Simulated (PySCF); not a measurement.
# Al₂BrF₂H₃: core binding energies at several levels of theory, part 2 of 3

PySCF 2.14.0. Atoms count from 0.

## (6) Core-electron binding energies: PBE, X2C

The job: settings as JSON, then the geometry in Å.

```
{"job": {"kind": "xps", "xc": "PBE"}, "charge": 0, "multiplicity": 1}
Br     2.940345     0.477024     0.370177
Al     0.852535     1.050808    -0.222069
F     -0.306235     0.432750     1.049147
Al    -1.027164    -1.029373     0.162757
F      0.097680    -0.339368    -1.141120
H      0.425508     2.444753    -0.788206
H     -0.409730    -2.355494     0.742429
H     -2.517386    -0.701918    -0.225899
```

Level: delta-SCF UKS PBE, pcX-2 on the ionised atom, pcseg-1 elsewhere, spin-free X2C.

Log:

```text
ground state, core basis on atom 1 (Al), 148 functions
  cycle   1  E = -3285.31051977  |g| = 6.22e-01
  cycle   2  E = -3285.17991255  |g| = 1.11e+00
  cycle   3  E = -3285.38175893  |g| = 8.86e-02
  cycle   4  E = -3285.38377994  |g| = 2.80e-02
  cycle   5  E = -3285.38396620  |g| = 8.92e-03
  cycle   6  E = -3285.38399986  |g| = 1.11e-03
  cycle   7  E = -3285.38399782  |g| = 2.24e-04
  E(ground) = -3285.38699256 Eh
hole in Al 1s of atom 1
  cycle   1  E = -3226.81713758  |g| = 4.04e+00
  cycle   2  E = -3225.02447631  |g| = 2.67e+00
  cycle   3  E = -3224.07327038  |g| = 1.59e+00
  cycle   4  E = -3226.44471052  |g| = 8.69e-01
  cycle   5  E = -3227.76963736  |g| = 2.99e-01
  cycle   6  E = -3227.80546301  |g| = 2.18e-01
  cycle   7  E = -3227.83343162  |g| = 8.52e-02
  cycle   8  E = -3227.83543749  |g| = 5.22e-02
  cycle   9  E = -3227.83684860  |g| = 2.61e-02
  cycle  10  E = -3227.83735682  |g| = 7.50e-03
  cycle  11  E = -3227.83737844  |g| = 3.41e-03
  cycle  12  E = -3227.83737817  |g| = 1.02e-03
  cycle  13  E = -3227.83738159  |g| = 1.46e-04
  E(ion) = -3227.84036863 Eh   <S^2> = 0.7514   hole on atom = 1.000   binding energy = 1565.923 eV
hole in Al 2p of atom 1
  cycle   1  E = -3282.10575455  |g| = 1.09e+00
  cycle   2  E = -3281.56640567  |g| = 1.35e+00
  cycle   3  E = -3282.22914558  |g| = 4.53e-01
  cycle   4  E = -3282.37570648  |g| = 1.01e-01
  cycle   5  E = -3282.38157600  |g| = 3.23e-02
  cycle   6  E = -3282.38187959  |g| = 1.82e-02
  cycle   7  E = -3282.38201760  |g| = 2.96e-03
  cycle   8  E = -3282.38202341  |g| = 2.93e-04
  E(ion) = -3282.38496626 Eh   <S^2> = 0.7515   hole on atom = 1.003   binding energy = 81.689 eV
  2p3/2 = 81.638 eV   2p1/2 = 82.080 eV
ground state, core basis on atom 2 (F), 137 functions
  cycle   1  E = -3285.38211959  |g| = 1.42e-01
  cycle   2  E = -3285.38108789  |g| = 9.61e-02
  cycle   3  E = -3285.38135023  |g| = 9.09e-02
  cycle   4  E = -3285.38256725  |g| = 8.01e-03
  cycle   5  E = -3285.38258541  |g| = 2.13e-03
  cycle   6  E = -3285.38258443  |g| = 4.93e-04
  E(ground) = -3285.38621071 Eh
hole in F 1s of atom 2
  cycle   1  E = -3259.02223835  |g| = 2.62e+00
  cycle   2  E = -3258.62175987  |g| = 2.40e+00
  cycle   3  E = -3259.84390876  |g| = 4.34e-01
  cycle   4  E = -3259.84731732  |g| = 3.58e-01
  cycle   5  E = -3259.93412836  |g| = 4.85e-02
  cycle   6  E = -3259.93561685  |g| = 1.89e-02
  cycle   7  E = -3259.93581497  |g| = 8.03e-03
  cycle   8  E = -3259.93583655  |g| = 1.75e-03
  cycle   9  E = -3259.93584021  |g| = 1.80e-04
  E(ion) = -3259.93927499 Eh   <S^2> = 0.7540   hole on atom = 1.000   binding energy = 692.446 eV
ground state, core basis on atom 3 (Al), 148 functions
  cycle   1  E = -3285.37810474  |g| = 2.45e-01
  cycle   2  E = -3285.37505793  |g| = 1.71e-01
  cycle   3  E = -3285.37623693  |g| = 1.44e-01
  cycle   4  E = -3285.37949885  |g| = 1.63e-02
  cycle   5  E = -3285.37953158  |g| = 5.47e-03
  cycle   6  E = -3285.37953755  |g| = 4.72e-04
  E(ground) = -3285.38390628 Eh
hole in Al 1s of atom 3
  cycle   1  E = -3226.83521176  |g| = 4.04e+00
  cycle   2  E = -3222.31265477  |g| = 2.89e+00
  cycle   3  E = -3206.08656647  |g| = 5.78e+00
  cycle   4  E = -3224.77702092  |g| = 1.45e+00
  cycle   5  E = -3227.59516886  |g| = 6.98e-01
  cycle   6  E = -3227.78726807  |g| = 4.05e-01
  cycle   7  E = -3227.84085450  |g| = 8.32e-02
  cycle   8  E = -3227.84552578  |g| = 1.98e-02
  cycle   9  E = -3227.84577869  |g| = 9.77e-03
  cycle  10  E = -3227.84582453  |g| = 3.64e-03
  cycle  11  E = -3227.84582956  |g| = 1.35e-03
  cycle  12  E = -3227.84582989  |g| = 4.05e-04
  E(ion) = -3227.85012751 Eh   <S^2> = 0.7514   hole on atom = 1.000   binding energy = 1565.574 eV
hole in Al 2p of atom 3
  cycle   1  E = -3282.12341177  |g| = 1.09e+00
  cycle   2  E = -3279.21496199  |g| = 2.00e+00
  cycle   3  E = -3282.15880511  |g| = 5.88e-01
  cycle   4  E = -3282.37740871  |g| = 1.64e-01
  cycle   5  E = -3282.37875745  |g| = 1.73e-01
  cycle   6  E = -3282.38955857  |g| = 3.19e-02
  cycle   7  E = -3282.38990445  |g| = 1.03e-02
  cycle   8  E = -3282.38999383  |g| = 1.70e-03
  cycle   9  E = -3282.38999552  |g| = 4.49e-04
  E(ion) = -3282.39429518 Eh   <S^2> = 0.7516   hole on atom = 1.003   binding energy = 81.351 eV
  2p3/2 = 81.336 eV   2p1/2 = 81.793 eV
```

Wall time 15 s (1 thread of Arm Neoverse V1, shared host); peak memory 0.46 GiB.

The holes in one table. −ε is the ground-state orbital energy:

```tsv
hole	stands for	environment	ΔSCF (eV; 2p as the shell's mean)	−ε (eV)	⟨S²⟩
Al1s on Al1	Al1		1565.92	1511.2	0.751
Al2p on Al1	Al1		81.79	70.3	0.752
F1s on F2	F2, F4	fluorine bonded to 2 Al, in a 4-membered ring	692.45	661.7	0.754
Al1s on Al3	Al3		1565.57	1510.6	0.751
Al2p on Al3	Al3		81.49	69.8	0.752
```

Each hole run stands for the others of its class of like atoms.

With the spin-orbit splitting: Al1 2p3/2 81.64, 2p1/2 82.08 eV; Al3 2p3/2 81.34, 2p1/2 81.79 eV. The table gives each 2p level as the mean over the whole 2p shell (two parts 2p3/2, one part 2p1/2), which differs a little from the single hole in the log.

## (7) Core-electron binding energies: HF, X2C

Same as in step 6 but for these lines:

```diff
@@ -1,2 +1,2 @@
-{"job": {"kind": "xps", "xc": "PBE"}, "charge": 0, "multiplicity": 1}
+{"job": {"kind": "xps", "xc": "HF"}, "charge": 0, "multiplicity": 1}
 Br     2.940345     0.477024     0.370177
```

With the program's defaults for keys left out, this is: delta-SCF UKS HF, pcX-2 on the ionised atom, pcseg-1 elsewhere, spin-free X2C.

Log:

```text
ground state, core basis on atom 1 (Al), 148 functions
  cycle   1  E = -3282.47968338  |g| = 5.58e-01
  cycle   2  E = -3282.54783705  |g| = 2.97e-01
  cycle   3  E = -3282.56316447  |g| = 4.96e-02
  cycle   4  E = -3282.56407459  |g| = 1.08e-02
  cycle   5  E = -3282.56411457  |g| = 1.81e-03
  cycle   6  E = -3282.56411596  |g| = 3.56e-04
  E(ground) = -3282.56411596 Eh
hole in Al 1s of atom 1
  cycle   1  E = -3223.89273760  |g| = 3.96e+00
  cycle   2  E = -3224.77155058  |g| = 9.65e-01
  cycle   3  E = -3224.86514989  |g| = 1.02e-01
  cycle   4  E = -3224.86901617  |g| = 3.60e-02
  cycle   5  E = -3224.86965922  |g| = 6.96e-03
  cycle   6  E = -3224.86970831  |g| = 3.27e-03
  cycle   7  E = -3224.86972110  |g| = 1.29e-03
  cycle   8  E = -3224.86972543  |g| = 5.03e-04
  cycle   9  E = -3224.86972619  |g| = 2.06e-04
  E(ion) = -3224.86972619 Eh   <S^2> = 0.7539   hole on atom = 1.000   binding energy = 1569.944 eV
hole in Al 2p of atom 1
  cycle   1  E = -3279.29254938  |g| = 1.07e+00
  cycle   2  E = -3279.52231141  |g| = 3.62e-01
  cycle   3  E = -3279.55019880  |g| = 4.89e-02
  cycle   4  E = -3279.55134740  |g| = 1.82e-02
  cycle   5  E = -3279.55159045  |g| = 6.18e-03
  cycle   6  E = -3279.55164700  |g| = 3.40e-03
  cycle   7  E = -3279.55166824  |g| = 1.55e-03
  cycle   8  E = -3279.55167516  |g| = 5.49e-04
  cycle   9  E = -3279.55167603  |g| = 1.90e-04
  E(ion) = -3279.55167603 Eh   <S^2> = 0.7586   hole on atom = 1.003   binding energy = 81.973 eV
  2p3/2 = 81.873 eV   2p1/2 = 82.276 eV
ground state, core basis on atom 2 (F), 137 functions
  cycle   1  E = -3282.56476833  |g| = 4.20e-02
  cycle   2  E = -3282.56490674  |g| = 1.10e-02
  cycle   3  E = -3282.56492120  |g| = 5.27e-03
  cycle   4  E = -3282.56492482  |g| = 4.70e-04
  E(ground) = -3282.56492482 Eh
hole in F 1s of atom 2
  cycle   1  E = -3256.19876953  |g| = 2.56e+00
  cycle   2  E = -3256.87620449  |g| = 1.15e+00
  cycle   3  E = -3257.08973925  |g| = 7.71e-02
  cycle   4  E = -3257.09110341  |g| = 1.83e-02
  cycle   5  E = -3257.09125960  |g| = 1.01e-02
  cycle   6  E = -3257.09131052  |g| = 2.89e-03
  cycle   7  E = -3257.09131609  |g| = 4.56e-04
  E(ion) = -3257.09131609 Eh   <S^2> = 0.7605   hole on atom = 1.000   binding energy = 693.172 eV
ground state, core basis on atom 3 (Al), 148 functions
  cycle   1  E = -3282.55932431  |g| = 9.12e-02
  cycle   2  E = -3282.55992063  |g| = 4.36e-02
  cycle   3  E = -3282.56019418  |g| = 8.10e-03
  cycle   4  E = -3282.56020518  |g| = 6.47e-04
  cycle   5  E = -3282.56020533  |g| = 3.13e-04
  E(ground) = -3282.56020533 Eh
hole in Al 1s of atom 3
  cycle   1  E = -3223.91968048  |g| = 3.95e+00
  cycle   2  E = -3224.82277233  |g| = 9.32e-01
  cycle   3  E = -3224.88761167  |g| = 6.25e-02
  cycle   4  E = -3224.88829308  |g| = 2.46e-02
  cycle   5  E = -3224.88848449  |g| = 5.66e-03
  cycle   6  E = -3224.88850689  |g| = 1.69e-03
  cycle   7  E = -3224.88851263  |g| = 8.83e-04
  cycle   8  E = -3224.88851489  |g| = 2.86e-04
  E(ion) = -3224.88851489 Eh   <S^2> = 0.7538   hole on atom = 1.000   binding energy = 1569.327 eV
hole in Al 2p of atom 3
  cycle   1  E = -3279.31783097  |g| = 1.06e+00
  cycle   2  E = -3279.55716994  |g| = 3.18e-01
  cycle   3  E = -3279.56759016  |g| = 3.37e-02
  cycle   4  E = -3279.56802959  |g| = 1.59e-02
  cycle   5  E = -3279.56815858  |g| = 5.95e-03
  cycle   6  E = -3279.56821201  |g| = 2.82e-03
  cycle   7  E = -3279.56823208  |g| = 1.14e-03
  cycle   8  E = -3279.56823574  |g| = 2.85e-04
  E(ion) = -3279.56823574 Eh   <S^2> = 0.7594   hole on atom = 1.003   binding energy = 81.416 eV
  2p3/2 = 81.328 eV   2p1/2 = 81.733 eV
```

Run time: 25 s. Hardware: 1 thread of Arm Neoverse V1, shared host; peak memory 0.5 GiB.

The holes in one table. −ε is the ground-state orbital energy:

```tsv
hole	stands for	environment	ΔSCF (eV; 2p as the shell's mean)	−ε (eV)	⟨S²⟩
Al1s on Al1	Al1		1569.94	1596.5	0.754
Al2p on Al1	Al1		82.01	89.1	0.759
F1s on F2	F2, F4	fluorine bonded to 2 Al, in a 4-membered ring	693.17	717.5	0.760
Al1s on Al3	Al3		1569.33	1595.7	0.754
Al2p on Al3	Al3		81.46	88.3	0.759
```

Each hole run stands for the others of its class of like atoms.

With the spin-orbit splitting: Al1 2p3/2 81.87, 2p1/2 82.28 eV; Al3 2p3/2 81.33, 2p1/2 81.73 eV. The table gives each 2p level as the mean over the whole 2p shell (two parts 2p3/2, one part 2p1/2), which differs a little from the single hole in the log.

## (8) Core-electron binding energies: SCAN, X2C

Same as in step 7 but for these lines:

```diff
@@ -1,2 +1,2 @@
-{"job": {"kind": "xps", "xc": "HF"}, "charge": 0, "multiplicity": 1}
+{"job": {"kind": "xps", "basis": "pcX-1"}, "charge": 0, "multiplicity": 1}
 Br     2.940345     0.477024     0.370177
```

Method: delta-SCF UKS SCAN, pcX-1 on the ionised atom, pcseg-1 elsewhere, spin-free X2C.

Log:

```text
ground state, core basis on atom 1 (Al), 128 functions
  cycle   1  E = -3286.10362949  |g| = 6.03e-01
  cycle   2  E = -3286.02819257  |g| = 9.41e-01
  cycle   3  E = -3286.16796005  |g| = 8.37e-02
  cycle   4  E = -3286.16950129  |g| = 2.58e-02
  cycle   5  E = -3286.16968766  |g| = 6.68e-03
  cycle   6  E = -3286.16970135  |g| = 1.22e-03
  cycle   7  E = -3286.16970089  |g| = 4.44e-04
  E(ground) = -3286.32765269 Eh
hole in Al 1s of atom 1
  cycle   1  E = -3227.50862422  |g| = 3.97e+00
  cycle   2  E = -3227.04101150  |g| = 2.20e+00
  cycle   3  E = -3227.92664812  |g| = 8.78e-01
  cycle   4  E = -3228.44082416  |g| = 2.88e-01
  cycle   5  E = -3228.49186091  |g| = 1.11e-01
  cycle   6  E = -3228.49916686  |g| = 5.76e-02
  cycle   7  E = -3228.50027416  |g| = 1.45e-02
  cycle   8  E = -3228.50036641  |g| = 3.43e-03
  cycle   9  E = -3228.50037667  |g| = 7.94e-04
  cycle  10  E = -3228.50037546  |g| = 2.69e-04
  E(ion) = -3228.66083841 Eh   <S^2> = 0.7519   hole on atom = 1.000   binding energy = 1569.194 eV
hole in Al 2p of atom 1
  cycle   1  E = -3282.85598460  |g| = 1.08e+00
  cycle   2  E = -3282.64861908  |g| = 1.06e+00
  cycle   3  E = -3283.03173995  |g| = 3.54e-01
  cycle   4  E = -3283.12366041  |g| = 6.67e-02
  cycle   5  E = -3283.12616671  |g| = 1.50e-02
  cycle   6  E = -3283.12622862  |g| = 1.07e-02
  cycle   7  E = -3283.12627512  |g| = 2.60e-03
  cycle   8  E = -3283.12627586  |g| = 4.18e-04
  E(ion) = -3283.29088477 Eh   <S^2> = 0.7519   hole on atom = 1.004   binding energy = 82.635 eV
  2p3/2 = 82.649 eV   2p1/2 = 83.122 eV
ground state, core basis on atom 2 (F), 116 functions
  cycle   1  E = -3286.08995404  |g| = 4.93e-02
  cycle   2  E = -3286.08972602  |g| = 5.40e-02
  cycle   3  E = -3286.09012015  |g| = 1.59e-02
  cycle   4  E = -3286.09015432  |g| = 3.77e-03
  cycle   5  E = -3286.09015348  |g| = 6.02e-04
  cycle   6  E = -3286.09015234  |g| = 3.10e-04
  E(ground) = -3286.28863523 Eh
hole in F 1s of atom 2
  cycle   1  E = -3259.70187398  |g| = 2.57e+00
  cycle   2  E = -3259.61296201  |g| = 2.09e+00
  cycle   3  E = -3260.53261320  |g| = 3.28e-01
  cycle   4  E = -3260.55271581  |g| = 2.02e-01
  cycle   5  E = -3260.57766434  |g| = 3.42e-02
  cycle   6  E = -3260.57816332  |g| = 1.24e-02
  cycle   7  E = -3260.57822377  |g| = 4.36e-03
  cycle   8  E = -3260.57823338  |g| = 1.02e-03
  cycle   9  E = -3260.57823395  |g| = 2.03e-04
  E(ion) = -3260.78367659 Eh   <S^2> = 0.7561   hole on atom = 1.000   binding energy = 694.025 eV
ground state, core basis on atom 3 (Al), 128 functions
  cycle   1  E = -3286.16670031  |g| = 1.62e-01
  cycle   2  E = -3286.16628874  |g| = 8.31e-02
  cycle   3  E = -3286.16637839  |g| = 7.13e-02
  cycle   4  E = -3286.16713650  |g| = 1.13e-02
  cycle   5  E = -3286.16715085  |g| = 2.33e-03
  cycle   6  E = -3286.16715453  |g| = 2.00e-04
  E(ground) = -3286.32630867 Eh
hole in Al 1s of atom 3
  cycle   1  E = -3227.53256438  |g| = 3.97e+00
  cycle   2  E = -3224.33114661  |g| = 2.70e+00
  cycle   3  E = -3220.08587541  |g| = 2.47e+00
  cycle   4  E = -3228.37124811  |g| = 4.30e-01
  cycle   5  E = -3228.45396620  |g| = 3.08e-01
  cycle   6  E = -3228.50979535  |g| = 7.04e-02
  cycle   7  E = -3228.51340605  |g| = 2.19e-02
  cycle   8  E = -3228.51350641  |g| = 1.51e-02
  cycle   9  E = -3228.51360394  |g| = 2.69e-03
  cycle  10  E = -3228.51361031  |g| = 5.95e-04
  cycle  11  E = -3228.51361093  |g| = 5.13e-04
  cycle  12  E = -3228.51360778  |g| = 6.53e-05
  E(ion) = -3228.67713172 Eh   <S^2> = 0.7518   hole on atom = 1.000   binding energy = 1568.714 eV
hole in Al 2p of atom 3
  cycle   1  E = -3282.87899274  |g| = 1.07e+00
  cycle   2  E = -3281.54548010  |g| = 1.31e+00
  cycle   3  E = -3282.95664790  |g| = 4.94e-01
  cycle   4  E = -3283.12658554  |g| = 1.23e-01
  cycle   5  E = -3283.13479500  |g| = 1.03e-01
  cycle   6  E = -3283.13904988  |g| = 2.81e-02
  cycle   7  E = -3283.13928354  |g| = 7.39e-03
  cycle   8  E = -3283.13932318  |g| = 1.64e-03
  cycle   9  E = -3283.13932781  |g| = 3.24e-04
  E(ion) = -3283.30694519 Eh   <S^2> = 0.7522   hole on atom = 1.004   binding energy = 82.161 eV
  2p3/2 = 82.231 eV   2p1/2 = 82.745 eV
```

It took 17 s on 1 thread of Arm Neoverse V1, shared host; peak memory 0.49 GiB.

The holes in one table. −ε is the ground-state orbital energy:

```tsv
hole	stands for	environment	ΔSCF (eV; 2p as the shell's mean)	−ε (eV)	⟨S²⟩
Al1s on Al1	Al1		1569.19	1520.2	0.752
Al2p on Al1	Al1		82.81	72.6	0.752
F1s on F2	F2, F4	fluorine bonded to 2 Al, in a 4-membered ring	694.03	667.5	0.756
Al1s on Al3	Al3		1568.71	1519.4	0.752
Al2p on Al3	Al3		82.40	72.0	0.752
```

Each hole run stands for the others of its class of like atoms.

With the spin-orbit splitting: Al1 2p3/2 82.65, 2p1/2 83.12 eV; Al3 2p3/2 82.23, 2p1/2 82.75 eV. The table gives each 2p level as the mean over the whole 2p shell (two parts 2p3/2, one part 2p1/2), which differs a little from the single hole in the log.

## (9) Core-electron binding energies: SCAN, X2C

Same as in step 8 but for these lines:

```diff
@@ -1,2 +1,2 @@
-{"job": {"kind": "xps", "basis": "pcX-1"}, "charge": 0, "multiplicity": 1}
+{"job": {"kind": "xps", "basis": "def2-TZVP"}, "charge": 0, "multiplicity": 1}
 Br     2.940345     0.477024     0.370177
```

Level: delta-SCF UKS SCAN, def2-TZVP on the ionised atom, pcseg-1 elsewhere, spin-free X2C.

Log:

```text
ground state, core basis on atom 1 (Al), 125 functions
  cycle   1  E = -3286.07526148  |g| = 5.91e-01
  cycle   2  E = -3285.99748968  |g| = 9.39e-01
  cycle   3  E = -3286.13683852  |g| = 8.41e-02
  cycle   4  E = -3286.13839227  |g| = 2.47e-02
  cycle   5  E = -3286.13856534  |g| = 7.32e-03
  cycle   6  E = -3286.13858310  |g| = 1.22e-03
  cycle   7  E = -3286.13858369  |g| = 3.70e-04
  E(ground) = -3286.29765779 Eh
hole in Al 1s of atom 1
  cycle   1  E = -3227.46576382  |g| = 2.90e+00
  cycle   2  E = -3226.20432225  |g| = 2.05e+00
  cycle   3  E = -3227.73485613  |g| = 8.99e-01
  cycle   4  E = -3228.33769768  |g| = 2.09e-01
  cycle   5  E = -3228.35123337  |g| = 1.95e-01
  cycle   6  E = -3228.36933249  |g| = 6.22e-02
  cycle   7  E = -3228.37076897  |g| = 1.21e-02
  cycle   8  E = -3228.37084826  |g| = 2.51e-03
  cycle   9  E = -3228.37085534  |g| = 6.75e-04
  cycle  10  E = -3228.37085799  |g| = 4.90e-04
  E(ion) = -3228.53213411 Eh   <S^2> = 0.7516   hole on atom = 1.000   binding energy = 1571.880 eV
hole in Al 2p of atom 1
  cycle   1  E = -3282.82618547  |g| = 1.06e+00
  cycle   2  E = -3282.61514947  |g| = 1.01e+00
  cycle   3  E = -3282.98471473  |g| = 3.78e-01
  cycle   4  E = -3283.09023353  |g| = 5.05e-02
  cycle   5  E = -3283.09162564  |g| = 1.21e-02
  cycle   6  E = -3283.09169659  |g| = 5.57e-03
  cycle   7  E = -3283.09170740  |g| = 2.84e-03
  cycle   8  E = -3283.09171049  |g| = 3.72e-04
  E(ion) = -3283.25757558 Eh   <S^2> = 0.7518   hole on atom = 1.004   binding energy = 82.725 eV
  2p3/2 = 82.736 eV   2p1/2 = 83.207 eV
ground state, core basis on atom 2 (F), 123 functions
  cycle   1  E = -3286.14516310  |g| = 8.67e-02
  cycle   2  E = -3286.14327494  |g| = 1.43e-01
  cycle   3  E = -3286.14601903  |g| = 1.01e-02
  cycle   4  E = -3286.14603289  |g| = 4.76e-03
  cycle   5  E = -3286.14603867  |g| = 8.34e-04
  cycle   6  E = -3286.14603353  |g| = 6.59e-05
  E(ground) = -3286.34439960 Eh
hole in F 1s of atom 2
  cycle   1  E = -3259.74913524  |g| = 2.46e+00
  cycle   2  E = -3259.68685027  |g| = 1.85e+00
  cycle   3  E = -3260.55293902  |g| = 3.74e-01
  cycle   4  E = -3260.59011677  |g| = 1.99e-01
  cycle   5  E = -3260.61341245  |g| = 4.20e-02
  cycle   6  E = -3260.61413111  |g| = 1.43e-02
  cycle   7  E = -3260.61420982  |g| = 3.92e-03
  cycle   8  E = -3260.61421646  |g| = 1.16e-03
  cycle   9  E = -3260.61422053  |g| = 1.86e-04
  E(ion) = -3260.82006782 Eh   <S^2> = 0.7558   hole on atom = 1.000   binding energy = 694.552 eV
ground state, core basis on atom 3 (Al), 125 functions
  cycle   1  E = -3286.13001524  |g| = 1.39e-01
  cycle   2  E = -3286.12468161  |g| = 2.30e-01
  cycle   3  E = -3286.13273271  |g| = 1.37e-02
  cycle   4  E = -3286.13275788  |g| = 4.25e-03
  cycle   5  E = -3286.13276388  |g| = 1.10e-03
  cycle   6  E = -3286.13276360  |g| = 1.91e-04
  E(ground) = -3286.29314504 Eh
hole in Al 1s of atom 3
  cycle   1  E = -3227.48422132  |g| = 2.89e+00
  cycle   2  E = -3224.36418758  |g| = 2.45e+00
  cycle   3  E = -3221.19354355  |g| = 2.01e+00
  cycle   4  E = -3228.26467557  |g| = 3.63e-01
  cycle   5  E = -3228.30523942  |g| = 3.19e-01
  cycle   6  E = -3228.37423038  |g| = 7.97e-02
  cycle   7  E = -3228.37663346  |g| = 3.49e-02
  cycle   8  E = -3228.37705419  |g| = 8.60e-03
  cycle   9  E = -3228.37709893  |g| = 1.39e-03
  cycle  10  E = -3228.37709338  |g| = 3.56e-04
  E(ion) = -3228.54142537 Eh   <S^2> = 0.7515   hole on atom = 1.000   binding energy = 1571.504 eV
hole in Al 2p of atom 3
  cycle   1  E = -3282.84360530  |g| = 1.05e+00
  cycle   2  E = -3281.48245602  |g| = 1.26e+00
  cycle   3  E = -3282.90506989  |g| = 5.02e-01
  cycle   4  E = -3283.08283233  |g| = 1.28e-01
  cycle   5  E = -3283.09383297  |g| = 8.84e-02
  cycle   6  E = -3283.09731600  |g| = 3.21e-02
  cycle   7  E = -3283.09763202  |g| = 7.73e-03
  cycle   8  E = -3283.09766806  |g| = 1.82e-03
  cycle   9  E = -3283.09767034  |g| = 3.53e-04
  E(ion) = -3283.26673561 Eh   <S^2> = 0.7522   hole on atom = 1.004   binding energy = 82.353 eV
  2p3/2 = 82.418 eV   2p1/2 = 82.927 eV
```

It took 19 s on 1 thread of Arm Neoverse V1, shared host; peak memory 0.49 GiB.

The holes in one table. −ε is the ground-state orbital energy:

```tsv
hole	stands for	environment	ΔSCF (eV; 2p as the shell's mean)	−ε (eV)	⟨S²⟩
Al1s on Al1	Al1		1571.88	1520.8	0.752
Al2p on Al1	Al1		82.89	72.6	0.752
F1s on F2	F2, F4	fluorine bonded to 2 Al, in a 4-membered ring	694.55	667.9	0.756
Al1s on Al3	Al3		1571.50	1520.2	0.751
Al2p on Al3	Al3		82.59	72.0	0.752
```

Each hole run stands for the others of its class of like atoms.

With the spin-orbit splitting: Al1 2p3/2 82.74, 2p1/2 83.21 eV; Al3 2p3/2 82.42, 2p1/2 82.93 eV. The table gives each 2p level as the mean over the whole 2p shell (two parts 2p3/2, one part 2p1/2), which differs a little from the single hole in the log.

(Continued in part 3 of 3.)
